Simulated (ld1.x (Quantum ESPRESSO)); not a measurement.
**Mg: generating and testing a TM potential**

Aim: build the potential from the settings below, then test how well it stands in for the atom: other configurations, scattering, ghost states and the plane-wave cutoff that it needs.

Program: ld1.x (Quantum ESPRESSO) 7.5. Reference atom: PBEsol, scalar-relativistic, spherical and spin-unpolarised. All values are calculated.

### 1 The atom and the settings

The settings as typed:

```
element                        : magnesium (Mg, Z = 12)
type                           : norm-conserving Troullier–Martins (Kleinman–Bylander form)
frozen core                    : [He]
valence charge                 : 10
reference configuration        : 2s2 2p6 3s2 3p0
partial waves                  : 2s (bound): rc 0.70 bohr; 2p (bound): rc 0.75 bohr; 3d channel at -0.05 Ry: rc 0.75 bohr
occupied shells without a wave : 3s
local potential                : all-electron potential smoothed inside 0.55 bohr (lloc = -2)
core correction                : a·sin(br)/r model core inside 0.45 bohr
```

The nodes and maxima of the atom's own shells, from an earlier all-electron run, set the scale for the radii.

All-electron outer shells of the reference configuration (PBEsol, scalar-relativistic, ld1.x):

```
shell  level (eV)  outermost node (bohr)  outermost maximum (bohr)
   1s    -1256.64                      –                      0.09
   2s      -79.59                   0.18                      0.55
   2p      -46.55                      –                      0.48
   3s       -4.68                   0.90                      2.56
   3p       -1.30                   0.96                      3.50
```

### 2 Generating the potential

Mg.in reads:

```
 &input
   title='Mg', zed=12., rel=1, dft='PBESOL', iswitch=3,
   config='[Ne] 3s2 3p0 3d-2',
   nld=3, rlderiv=0.85, eminld=-8.0, emaxld=5.0, deld=0.04
 /
 &inputp
   pseudotype=2, tm=.true., lloc=-2, rcloc=0.55,
   nlcc=.true., rcore=0.45,
   file_pseudopw='Mg.UPF', file_wfcaegen='ae.wfc', file_wfcncgen='nc.wfc', file_beta='beta', file_chi='chi'
 /
3
2S  1  0   2.00   0.00  0.70  0.70  0.0
2P  2  1   6.00   0.00  0.75  0.75  0.0
3D  3  2  -2.00  -0.05  0.75  0.75  0.0
 &test
   configts(1)='2s2 2p6 3s2 3p0'
 /
```

On the command line:

```console
$ ld1.x < Mg.in > Mg.out
```

The output, Mg.out (without the banner and most projector matrices):

```text
     Program LD1 v.7.5
     --------------------------- All-electron run ----------------------------

     Mg
     scalar relativistic calculation

     atomic number is 12.00
     dft =PBESOL   lsd =0 sic =0 latt =0  beta=0.20 tr2=1.0E-14
     Exchange-correlation= PBESOL
                           (   1   4  10   8   0   0   0)
     mesh =1129 r(mesh) = 100.99726 a.u. xmin = -7.00 dx = 0.01250
     1 Ry =  13.60569312 eV, c = 137.03599908

     n l     nl                  e(Ry)          e(Ha)          e(eV)
     1 0     1S 1( 2.00)       -92.3614       -46.1807     -1256.6411
     2 0     2S 1( 2.00)        -5.8500        -2.9250       -79.5934
     2 1     2P 1( 6.00)        -3.4214        -1.7107       -46.5510
     3 0     3S 1( 2.00)        -0.3439        -0.1720        -4.6792
     3 1     3P 1( 0.00)        -0.0959        -0.0480        -1.3054

     final scf error:  9.5E-15 reached in  28 iterations

     Etot =    -399.681241 Ry,    -199.840621 Ha,   -5437.940313 eV

     Ekin =     400.031463 Ry,     200.015731 Ha,    5442.705318 eV
     Encl =    -959.622327 Ry,    -479.811163 Ha,  -13056.326892 eV
     Eh   =     191.669192 Ry,      95.834596 Ha,    2607.792209 eV
     Exc  =     -31.759569 Ry,     -15.879784 Ha,    -432.110949 eV

     normalization and overlap integrals

     s(1S/1S) =  1.000000  <r> =   0.1308  <r2> =    0.0231  r(max) =   0.0854
     s(2S/2S) =  1.000000  <r> =   0.6984  <r2> =    0.5875  r(max) =   0.5502
     s(2P/2P) =  1.000000  <r> =   0.6898  <r2> =    0.6120  r(max) =   0.4796
     s(3S/3S) =  1.000000  <r> =   3.1533  <r2> =   11.6604  r(max) =   2.5602
     s(3P/3P) =  1.000000  <r> =   4.5592  <r2> =   25.1389  r(max) =   3.4994

     ------------------------ End of All-electron run ------------------------

     --------------------- Generating NC pseudopotential ---------------------

      Generating local potential from pseudized AE potential:
      Matching radius rcloc =   0.5500
      Enforcing V''(0)=0 (lloc=-2)

      Local pseudo, rcloc= 0.543 Estimated cut-off energy=   101.72 Ry

      Computing core charge for nlcc:

       r > 0.45 : true rho core
       r < 0.45 : rho core = a sin(br)/r    a=   0.88  b=   5.73

      Integrated core pseudo-charge :   2.06

      Wfc   2S  rcut= 0.698  Using Troullier-Martins method

      Wfc   2P  rcut= 0.752  Using Troullier-Martins method

      Wfc   3D  rcut= 0.752  Using Troullier-Martins method

     ------------------- End of pseudopotential generation -------------------

     [... the all-electron block is printed once more ...]


     Computing logarithmic derivative in   0.84693
     Computing logarithmic derivative in   0.84693
     Computing the partial wave expansion
     R is outside the sphere for l=    0 j= 0.00
     R is outside the sphere for l=    1 j= 0.00
     R is outside the sphere for l=    2 j= 0.00

     ---------------------- Testing the pseudopotential ----------------------

     Mg
     scalar relativistic calculation

     atomic number is 12.00   valence charge is 10.00
     dft =PBESOL   lsd =0 sic =0 latt =0  beta=0.20 tr2=1.0E-14
     mesh =1129 r(mesh) = 100.99726 xmin = -7.00 dx = 0.01250

     n l     nl             e AE (Ry)        e PS (Ry)    De AE-PS (Ry)
     1 0     2S   1( 2.00)       -5.85000       -5.85016        0.00016
     2 1     2P   1( 6.00)       -3.42144       -3.42152        0.00008
     2 0     3S   1( 2.00)       -0.34392       -0.34484        0.00092
     3 1     3P   1( 0.00)       -0.09594       -0.09572       -0.00022

     eps = 4.9E-15  iter = 19

     Etot =    -399.681241 Ry,    -199.840621 Ha,   -5437.940313 eV
     Etotps =  -126.962714 Ry,     -63.481357 Ha,   -1727.415727 eV

     Ekin =      95.464571 Ry,      47.732286 Ha,    1298.861662 eV
     Encl =    -284.348687 Ry,    -142.174344 Ha,   -3868.760981 eV
     Ehrt =      98.171824 Ry,      49.085912 Ha,    1335.695711 eV
     Ecxc =     -17.900817 Ry,      -8.950408 Ha,    -243.553017 eV
     (Ecc =      -0.715326 Ry,      -0.357663 Ha,      -9.732512 eV)
     Epseu=     -18.349605 Ry,      -9.174803 Ha,    -249.659101 eV

     ---------------------- End of pseudopotential test ----------------------
```

Run time: 2.1 s. Hardware: 1 thread of Neoverse-V1, shared host. (Generation and the later configuration tests together.)

Partial waves on a coarse radial grid (AE all-electron, PS pseudo):

```csv
r (bohr),2s AE,2s PS,2p AE,2p PS
0.038,-0.4795,0.0952,0.0617,0.0276
0.075,-0.5552,0.1886,0.1940,0.1049
0.113,-0.4241,0.2858,0.3573,0.2280
0.150,-0.2017,0.3825,0.5175,0.3781
0.188,0.0585,0.4842,0.6689,0.5482
0.225,0.3073,0.5856,0.7971,0.7134
0.263,0.5386,0.6916,0.9066,0.8679
0.300,0.7316,0.7949,0.9915,0.9930
0.338,0.8938,0.8982,1.0575,1.0892
0.375,1.0172,0.9923,1.1030,1.1505
0.413,1.1114,1.0776,1.1328,1.1836
0.450,1.1748,1.1451,1.1476,1.1924
0.488,1.2149,1.1947,1.1505,1.1841
0.525,1.2335,1.2226,1.1434,1.1653
0.563,1.2351,1.2308,1.1279,1.1397
0.600,1.2230,1.2218,1.1063,1.1115
0.638,1.1993,1.1992,1.0790,1.0805
0.675,1.1677,1.1677,1.0484,1.0487
0.713,1.1287,1.1287,1.0141,1.0141
0.750,1.0861,1.0861,0.9786,0.9786
0.788,1.0390,1.0390,0.9407,0.9407
0.825,0.9910,0.9910,0.9030,0.9030
0.863,0.9407,0.9407,0.8639,0.8639
0.900,0.8914,0.8914,0.8259,0.8259
0.938,0.8410,0.8410,0.7872,0.7872
0.975,0.7928,0.7928,0.7501,0.7501
```

### 3 Transferability test

Mg.test.in reads:

```
 &input
   title='Mg', zed=12., rel=1, dft='PBESOL', iswitch=2,
   config='[Ne] 3s2 3p0 3d-2'
 /
 &test
   file_pseudo='Mg.UPF', nconf=8,
   configts(1)='2s2 2p6 3s2 3p0',
   configts(2)='2s2 2p6 3s1 3p0',
   configts(3)='2s2 2p6 3s0 3p0',
   configts(4)='2s2 2p6 3s1.5 3p0',
   configts(5)='2s1 2p6 3s2 3p0',
   configts(6)='2s2 2p5 3s2 3p0',
   configts(7)='2s2 2p6 3s0 3p1',
   configts(8)='2s2 2p6 3s1 3p1'
 /
```

On the command line:

```console
$ ld1.x < Mg.test.in > Mg.test.out
```

Mg.test.out, the pseudopotential blocks:

```text
     ---------------------- Testing the pseudopotential ----------------------

     Mg
     scalar relativistic calculation

     atomic number is 12.00   valence charge is 10.00
     dft =PBESOL   lsd =0 sic =0 latt =0  beta=0.20 tr2=1.0E-14
     mesh =1129 r(mesh) = 100.99726 xmin = -7.00 dx = 0.01250

     n l     nl             e AE (Ry)        e PS (Ry)    De AE-PS (Ry)
     1 0     2S   1( 2.00)       -5.85000       -5.85016        0.00016
     2 1     2P   1( 6.00)       -3.42144       -3.42152        0.00008
     2 0     3S   1( 2.00)       -0.34392       -0.34484        0.00092
     3 1     3P   1( 0.00)       -0.09594       -0.09572       -0.00022

     eps = 1.0E-14  iter = 20

     Etot =    -399.681241 Ry,    -199.840621 Ha,   -5437.940313 eV
     Etotps =  -126.962714 Ry,     -63.481357 Ha,   -1727.415725 eV

     Ekin =      95.464571 Ry,      47.732286 Ha,    1298.861664 eV
     Encl =    -284.348687 Ry,    -142.174344 Ha,   -3868.760980 eV
     Ehrt =      98.171824 Ry,      49.085912 Ha,    1335.695710 eV
     Ecxc =     -17.900817 Ry,      -8.950408 Ha,    -243.553017 eV
     (Ecc =      -0.715326 Ry,      -0.357663 Ha,      -9.732512 eV)
     Epseu=     -18.349605 Ry,      -9.174803 Ha,    -249.659101 eV

     ---------------------- End of pseudopotential test ----------------------

     ---------------------- Testing the pseudopotential ----------------------

     Mg
     [...]
     n l     nl             e AE (Ry)        e PS (Ry)    De AE-PS (Ry)
     1 0     2S   1( 2.00)       -6.51610       -6.52380        0.00770  !
     2 1     2P   1( 6.00)       -4.08671       -4.09451        0.00780  !
     2 0     3S   1( 1.00)       -0.83126       -0.86515        0.03389  !
     3 1     3P   1( 0.00)       -0.51525       -0.54983        0.03458  !

     eps = 6.6E-15  iter = 17

     Etot =    -399.099104 Ry,    -199.549552 Ha,   -5430.019939 eV
     Etotps =  -126.365357 Ry,     -63.182679 Ha,   -1719.288270 eV
     dEtot_ae =       0.582137 Ry
     dEtot_ps =       0.597357 Ry,   Delta E=      -0.015220 Ry

     [...]
     ---------------------- End of pseudopotential test ----------------------

     ---------------------- Testing the pseudopotential ----------------------

     Mg
     [...]
     n l     nl             e AE (Ry)        e PS (Ry)    De AE-PS (Ry)
     1 0     2S   1( 2.00)       -7.32461       -7.33432        0.00970  !
     2 1     2P   1( 6.00)       -4.89325       -4.90388        0.01063  !
     2 0     3S   1( 0.00)       -1.32584       -1.45742        0.13158  !
     3 1     3P   1( 0.00)       -0.93494       -1.09080        0.15586  !

     eps = 5.2E-15  iter =  9

     Etot =    -398.010118 Ry,    -199.005059 Ha,   -5415.203532 eV
     Etotps =  -125.208404 Ry,     -62.604202 Ha,   -1703.547126 eV
     dEtot_ae =       1.671123 Ry
     dEtot_ps =       1.754310 Ry,   Delta E=      -0.083187 Ry

     [...]
     ---------------------- End of pseudopotential test ----------------------

     ---------------------- Testing the pseudopotential ----------------------

     Mg
     [...]
     n l     nl             e AE (Ry)        e PS (Ry)    De AE-PS (Ry)
     1 0     2S   1( 2.00)       -6.16301       -6.16734        0.00433
     2 1     2P   1( 6.00)       -3.73412       -3.73844        0.00432
     2 0     3S   1( 1.50)       -0.57941       -0.59354        0.01413  !
     3 1     3P   1( 0.00)       -0.29523       -0.30874        0.01351  !

     eps = 6.3E-15  iter = 17

     Etot =    -399.451277 Ry,    -199.725638 Ha,   -5434.811491 eV
     Etotps =  -126.729183 Ry,     -63.364592 Ha,   -1724.238380 eV
     dEtot_ae =       0.229964 Ry
     dEtot_ps =       0.233531 Ry,   Delta E=      -0.003566 Ry

     [...]
     ---------------------- End of pseudopotential test ----------------------

     ---------------------- Testing the pseudopotential ----------------------

     Mg
     [...]
     n l     nl             e AE (Ry)        e PS (Ry)    De AE-PS (Ry)
     1 0     2S   1( 1.00)       -7.59786       -7.61186        0.01401  !
     2 1     2P   1( 6.00)       -5.18456       -5.20028        0.01572  !
     2 0     3S   1( 2.00)       -1.04126       -1.04608        0.00483
     3 1     3P   1( 0.00)       -0.65744       -0.66572        0.00828  !

     eps = 6.2E-15  iter = 17

     Etot =    -392.978338 Ry,    -196.489169 Ha,   -5346.742668 eV
     Etotps =  -120.250712 Ry,     -60.125356 Ha,   -1636.094289 eV
     dEtot_ae =       6.702903 Ry
     dEtot_ps =       6.712002 Ry,   Delta E=      -0.009098 Ry

     [...]
     ---------------------- End of pseudopotential test ----------------------

     ---------------------- Testing the pseudopotential ----------------------

     Mg
     [...]
     n l     nl             e AE (Ry)        e PS (Ry)    De AE-PS (Ry)
     1 0     2S   1( 2.00)       -7.62589       -7.64045        0.01456  !
     2 1     2P   1( 5.00)       -5.22638       -5.23290        0.00653  !
     2 0     3S   1( 2.00)       -1.04136       -1.04638        0.00502  !
     3 1     3P   1( 0.00)       -0.65865       -0.66628        0.00763  !

     eps = 6.9E-15  iter = 20

     Etot =    -395.384873 Ry,    -197.692436 Ha,   -5379.485244 eV
     Etotps =  -122.660260 Ry,     -61.330130 Ha,   -1668.877849 eV
     dEtot_ae =       4.296368 Ry
     dEtot_ps =       4.302454 Ry,   Delta E=      -0.006086 Ry

     [...]
     ---------------------- End of pseudopotential test ----------------------

     ---------------------- Testing the pseudopotential ----------------------

     Mg
     [...]
     n l     nl             e AE (Ry)        e PS (Ry)    De AE-PS (Ry)
     1 0     2S   1( 2.00)       -6.65123       -6.64658       -0.00466
     2 1     2P   1( 6.00)       -4.22024       -4.21642       -0.00382
     2 0     3S   1( 0.00)       -0.88680       -0.91928        0.03248  !
     3 1     3P   1( 1.00)       -0.56924       -0.59453        0.02530  !

     eps = 7.7E-15  iter = 11

     Etot =    -398.782360 Ry,    -199.391180 Ha,   -5425.710413 eV
     Etotps =  -126.045257 Ry,     -63.022628 Ha,   -1714.933082 eV
     dEtot_ae =       0.898881 Ry
     dEtot_ps =       0.917457 Ry,   Delta E=      -0.018576 Ry

     [...]
     ---------------------- End of pseudopotential test ----------------------

     ---------------------- Testing the pseudopotential ----------------------

     Mg
     [...]
     n l     nl             e AE (Ry)        e PS (Ry)    De AE-PS (Ry)
     1 0     2S   1( 2.00)       -6.00295       -5.99315       -0.00981  !
     2 1     2P   1( 6.00)       -3.57327       -3.56385       -0.00942  !
     2 0     3S   1( 1.00)       -0.41340       -0.41483        0.00143
     3 1     3P   1( 1.00)       -0.15111       -0.14631       -0.00480

     eps = 7.9E-15  iter = 13

     Etot =    -399.425888 Ry,    -199.712944 Ha,   -5434.466055 eV
     Etotps =  -126.703569 Ry,     -63.351784 Ha,   -1723.889871 eV
     dEtot_ae =       0.255353 Ry
     dEtot_ps =       0.259145 Ry,   Delta E=      -0.003792 Ry

     [...]
     ---------------------- End of pseudopotential test ----------------------
```

Excitation and ionisation energies from 2s2 2p6 3s2 3p0, with the error of the potential. The frozen-core shift comes from a second all-electron run, not shown, with the core orbitals held at their reference shape; it is that run's ΔE less the relaxed one.

```tsv
valence configuration	charge	ΔE all-electron (eV)	error AE − PS (meV)	frozen-core shift (meV)
2s2 2p6 3s1 3p0	+1	7.920	-207	0.0
2s2 2p6 3s0 3p0	+2	22.737	-1132	0.0
2s2 2p6 3s1.5 3p0	+0.5	3.129	-49	0.0
2s1 2p6 3s2 3p0	+1	91.198	-124	+1.0
2s2 2p5 3s2 3p0	+1	58.455	-83	+0.4
2s2 2p6 3s0 3p1	+1	12.230	-253	0.0
2s2 2p6 3s1 3p1	0	3.474	-52	0.0
```

### 4 Logarithmic derivatives

Taken from the files of the generation run. The phase is arctan(r·u′/u) with u = r·R, unwrapped, with energies in Ry. A pole is an energy at which the radial function vanishes at the test radius. The pseudo phase is shifted by a multiple of π to meet the all-electron one at the reference energy. Levels narrower than the energy grid can be missing from the poles. The last column is the largest difference on the grid between −1 and +1 Ry.

| channel | radius (bohr) | reference (Ry) | poles AE | poles PS | window around the reference with phases within 0.05 rad (Ry) | largest difference near zero (rad) |
| --- | --- | --- | --- | --- | --- | --- |
| s | 0.85 | -5.85 | 1.57 | 1.49 | the whole range | 0.003 |
| p | 0.85 | -3.42 | 1.98 | 2.04 | the whole range | 0.002 |
| d | 0.85 | -0.05 | none | none | the whole range | 0.000 |

Phases (rad) along the scan:

```csv
E (Ry),s AE,s PS,p AE,p PS
-8.00,-0.023,-0.025,0.853,0.855
-7.52,-0.233,-0.234,0.785,0.787
-7.04,-0.440,-0.441,0.701,0.702
-6.56,-0.629,-0.629,0.593,0.595
-6.08,-0.791,-0.791,0.456,0.457
-5.60,-0.925,-0.925,0.280,0.281
-5.12,-1.035,-1.035,0.064,0.065
-4.64,-1.124,-1.124,-0.184,-0.183
-4.16,-1.197,-1.198,-0.438,-0.437
-3.68,-1.258,-1.259,-0.668,-0.668
-3.20,-1.309,-1.310,-0.861,-0.861
-2.72,-1.353,-1.354,-1.013,-1.013
-2.24,-1.390,-1.391,-1.132,-1.132
-1.76,-1.423,-1.424,-1.226,-1.225
-1.28,-1.451,-1.453,-1.301,-1.300
-0.80,-1.476,-1.478,-1.362,-1.361
-0.32,-1.499,-1.501,-1.412,-1.411
0.16,-1.520,-1.522,-1.455,-1.453
0.64,-1.538,-1.541,-1.491,-1.489
1.12,-1.556,-1.558,-1.523,-1.520
1.60,-1.572,-1.575,-1.551,-1.548
2.08,-1.586,-1.590,-1.576,-1.573
2.56,-1.600,-1.604,-1.599,-1.595
3.04,-1.613,-1.617,-1.619,-1.616
3.52,-1.626,-1.630,-1.639,-1.635
4.00,-1.638,-1.642,-1.657,-1.652
4.48,-1.649,-1.654,-1.674,-1.669
4.96,-1.660,-1.665,-1.690,-1.684
```

### 5 Cutoff and ghost test in a Bessel basis

This step uses the generator's waves and projectors in a separate script. Basis: spherical Bessel functions vanishing at 20 bohr, q² up to the cutoff; potential fixed at the reference.

All-electron valence levels (Ry): 2s -5.8500, 3s -0.3439, 2p -3.4214, 3p -0.0959. The lowest levels of each channel (Ry) by cutoff; the last column sums, over occupied levels, occupation times the distance from the level at 400 Ry. A positive value at high cutoff is not a bound level.

```csv
cutoff (Ry),s #1,s #2,p #1,p #2,d #1,f #1,Σ f·Δε (mRy)
8,-4.4614,-0.2532,-0.4650,0.0087,0.0549,0.1085,20699.6
18,-5.5327,-0.3241,-0.9228,-0.0163,0.0548,0.1085,15668.0
35,-5.6628,-0.3367,-1.5777,-0.0429,0.0548,0.1085,11453.4
55,-5.6964,-0.3378,-2.1239,-0.0607,0.0548,0.1085,8106.8
90,-5.7991,-0.3424,-2.8247,-0.0806,0.0548,0.1085,3687.3
140,-5.8432,-0.3445,-3.2950,-0.0926,0.0548,0.1085,773.2
230,-5.8463,-0.3446,-3.4198,-0.0957,0.0548,0.1085,17.7
260,-5.8480,-0.3447,-3.4205,-0.0957,0.0548,0.1085,9.8
400,-5.8501,-0.3448,-3.4214,-0.0957,0.0548,0.1085,0.0
```

The sum leaves out empty levels, which can need more. Ghost test: no level below the all-electron spectrum of its channel (s, p, d, f tested).

### 6 Summary of results

| quantity | value |
| --- | --- |
| cutoffs for 10 and 1 mRy, occupied levels | 260 Ry and over 300 Ry |
| bound ghosts | none found |
| largest miss of a reference level | 13 meV (3s) |
| largest test error (AE − PS) | -1132 meV, for 2s2 2p6 3s0 3p0 |
| largest phase difference near zero energy, channels read | 0.003 rad |

What this shows: By total energies transferability is poor: the largest error is 1132 meV on 22.7 eV, for 2s2 2p6 3s0 3p0. Freezing the core alone would shift it much less, so the error comes from the pseudisation. It counts as very hard, with 260 Ry needed at the looser tolerance. The tighter tolerance needs over 300 Ry, and converged work needs a cutoff nearer that. No bound ghost shows below the valence levels. Near zero energy the phases of the channels with partial waves agree within 0.003 rad. These are tests on the free atom; a crystal test is still owed.
